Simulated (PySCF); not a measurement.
# CH4BFN2 (SMILES FB1NCN1) at MP2/pc-0

What is the vertical ionisation energy of CH4BFN2 at MP2/pc-0? 

The results are computed with PySCF 2.14.0.

**1. The system as given**

The species is CH4BFN2 (9 atoms), meant as a singlet with charge 0. SMILES: `FB1NCN1`. The coordinates come from a PBE0-D4/def2-TZVP relaxation.

Bond lengths: F1–B2 1.323 Å, B2–N3 1.428 Å, N3–C4 1.464 Å, B2–N5 1.428 Å, C4–N5 1.464 Å, N3–H6 1.004 Å, C4–H7 1.095 Å, C4–H8 1.095 Å, N5–H9 1.004 Å. Some angles: F1–B2–N3 132.9°, F1–B2–N5 132.9°, N3–B2–N5 94.2°, B2–N3–C4 87.3°, N3–C4–N5 91.2°, B2–N5–C4 87.3°, B2–N3–H6 134.0°, C4–N3–H6 123.3°, N3–C4–H7 114.1°, N3–C4–H8 113.3°.

**2. The energy at MP2/pc-0**

Input file job.py:

```python
from pyscf import gto, scf, mp

mol = gto.M(
    atom=[
    ('F', (1.881300, -0.113600, 1.551000)),
    ('B', (0.864300, -0.054700, 0.707100)),
    ('N', (0.760400, 0.328200, -0.664900)),
    ('C', (-0.670600, 0.034300, -0.566500)),
    ('N', (-0.526700, -0.350900, 0.838800)),
    ('H', (1.306500, 0.137700, -1.485600)),
    ('H', (-1.002900, -0.788500, -1.208900)),
    ('H', (-1.304900, 0.913000, -0.726200)),
    ('H', (-1.219100, -0.152000, 1.538000)),
],
    verbose=3,
    spin=0,
    charge=0,
    basis='pc-0',
    max_memory=1860,
)

calc0 = scf.RHF(mol)
calc0.conv_tol = 1e-10
calc0.kernel()
if not calc0.converged:
    calc0 = calc0.newton().run(calc0.mo_coeff, calc0.mo_occ)

pt = mp.MP2(calc0, frozen=5).run()
e_final = pt.e_tot
print(f'total energy: {e_final:.8f} hartree')
```

Started as:

```
$ OMP_NUM_THREADS=1 python job.py
```

Log:

```text
converged SCF energy = -272.514336893562
E(RMP2) = -272.925188698795  E_corr = -0.410851805233163
E(SCS-RMP2) = -272.918199199583  E_corr = -0.403862306021554
total energy: -272.92518870 hartree
```

Wall time 1 s (1 thread of Arm Neoverse V1, shared host); peak memory 0.13 GiB.

**3. The doublet cation**

Input file calc.py:

```python
from pyscf import gto, scf, mp

system = gto.Mole()
system.atom = '''
F      3.555142    -0.214673     2.930965
B      1.633290    -0.103368     1.336225
N      1.436948     0.620208    -1.256479
C     -1.267250     0.064818    -1.070530
N     -0.995319    -0.663105     1.585102
H      2.468927     0.260215    -2.807377
H     -1.895206    -1.490049    -2.284490
H     -2.465904     1.725320    -1.372319
H     -2.303765    -0.287238     2.906399
'''
system.charge = 1
system.spin = 1
system.max_memory = 1860
system.unit = 'bohr'
system.verbose = 3
system.basis = 'pc-0'
system.build()

calc0 = scf.UHF(system)
calc0.conv_tol = 1e-10
calc0.kernel()
if not calc0.converged:
    calc0 = calc0.newton().run(calc0.mo_coeff, calc0.mo_occ)

pt = mp.MP2(calc0, frozen=5).run()
e_tot = pt.e_tot
print('E(%s) = %.9f' % ('MP2', e_tot))
```

Started as:

```
$ OMP_NUM_THREADS=1 python calc.py
```

Log:

```text
converged SCF energy = -272.128892128241  <S^2> = 0.76290243  2S+1 = 2.0128611
E(UMP2) = -272.558536107526  E_corr = -0.429643979284936
E(SCS-UMP2) = -272.54744654316  E_corr = -0.418554414918188
E(MP2) = -272.558536108
```

Wall time 1.3 s (1 thread of Arm Neoverse V1, shared host); peak memory 0.13 GiB.

**4. What came out**

Level: MP2/pc-0, 5 core orbitals frozen.

```
                                                                  quantity          value
                                             singlet CH4BFN2: total energy  -272.92519 Eh
                     singlet CH4BFN2: dipole moment (Hartree–Fock density)         2.81 D
                      singlet CH4BFN2: HOMO energy (Hartree–Fock orbitals)      -11.13 eV
                      singlet CH4BFN2: LUMO energy (Hartree–Fock orbitals)        6.05 eV
                    singlet CH4BFN2: HOMO–LUMO gap (Hartree–Fock orbitals)       17.18 eV
              singlet CH4BFN2: correlation energy (5 core orbitals frozen)     -410.9 mEh
                                              doublet cation: total energy  -272.55854 Eh
doublet cation: HOMO energy (Hartree–Fock orbitals) (highest over α and β)      -15.86 eV
 doublet cation: LUMO energy (Hartree–Fock orbitals) (lowest over α and β)       -9.66 eV
               doublet cation: correlation energy (5 core orbitals frozen)     -429.6 mEh
                         doublet cation: ⟨S²⟩ of the reference determinant          0.763
                        vertical ionisation energy (to the doublet cation)       9.977 eV
```

**Reading.** Removing an electron at fixed nuclei costs 9.98 eV (230 kcal/mol).
